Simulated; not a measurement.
A first try at a single point in a Gaussian basis of CH4BClN2, SMILES N=CNBCl, using the program through its Python package.

Script `energy.py`:
```python
"""Single point of CH4BClN2."""

import sys

import dft as az


def main() -> None:
    mol = (
        az.Crystal.molecule()
        .atom("N", (-0.192, -0.4031, 1.5855))
        .atom("C", (0.63, 0.2358, 0.8299))
        .atom("N", (0.4352, 0.3456, -0.6034))
        .atom("B", (-0.6345, -0.1948, -1.4068))
        .atom("Cl", (-2.1255, -1.1198, -0.6568))
        .atom("H", (-0.1048, -0.4104, 2.6053))
        .atom("H", (1.5413, 0.6733, 1.2937))
        .atom("H", (1.2524, 0.8569, -1.1327))
        .atom("H", (-0.7137, -0.0298, -2.5317))
    )

    calculation = (
        mol.calculation()
        .basis(gaussian="6-31G*")  # the orbital basis, by name
        .correlation("ccsd")  # correlation on top of the mean field
        .occupations("fermi_dirac", width=0.1)  # smearing steadies the SCF of a metal
    )
    try:
        report = calculation.run().report
    except az.DftError as error:
        sys.exit(f"{type(error).__name__}: {error}")

    print(f"E = {report['free_energy_ev']:.6f} eV = {report['free_energy_ev'] / 27.211386246:.7f} Ha")
    print("converged:", report["converged"], " doubts:", report["published_state_doubts"] or "none")

    parts = report["correlation"]
    for name in ("random_phase", "coupled_cluster", "perturbative"):
        if name in parts:
            print(f"{name:16s} {parts[name]['energy']['hartree']:12.7f} Ha")
    if "second_order" in parts:
        pair = parts["second_order"]
        print(f"MP2 same spin {pair['same_spin']['hartree']:.7f} Ha, opposite spin {pair['opposite_spin']['hartree']:.7f} Ha")

    field = report["mean_field"]
    print("<S^2> =", round(abs(field["state"]["spin_squared"]), 4), " all-electron relativity setting:", field["relativity"])
    print("passes:", field["passes"])
    if "symmetry" in field:
        print("occupied orbitals by irrep:", field["symmetry"]["occupied"])


if __name__ == "__main__":
    main()
```

```console
$ python energy.py
RefusalError: invalid value for `basis.gaussian`: such a run doesn't read scf.occupations; remove what it names
```

Why does it end like this?

The fault: in this program a Gaussian-basis run takes no smearing. Mended:

```diff
--- before
+++ after
@@ -25,3 +25,2 @@
         .correlation("ccsd")  # correlation on top of the mean field
-        .occupations("fermi_dirac", width=0.1)  # smearing steadies the SCF of a metal
     )
```

The mended script runs so:

```console
$ python energy.py
E = -17251.740655 eV = -633.9897754 Ha
converged: True  doubts: none
coupled_cluster    -0.6992911 Ha
MP2 same spin -0.1697041 Ha, opposite spin -0.4886907 Ha
<S^2> = 0.0  all-electron relativity setting: none
passes: {'evaluations': 23, 'products': 37}
occupied orbitals by irrep: [{'A': 23}, {'A': 23}]
```

Reading the output:
- Total energies depend on the basis set; only differences at equal settings carry meaning.
- The geometry is a force-field or estimated start, not a minimum of this method, and the basis set is short of its limit.
- S² is that of the Hartree-Fock reference.
- It ran for 5.1 s on 1 thread of Arm Neoverse V2 (shared host), peak memory 0.35 GiB.
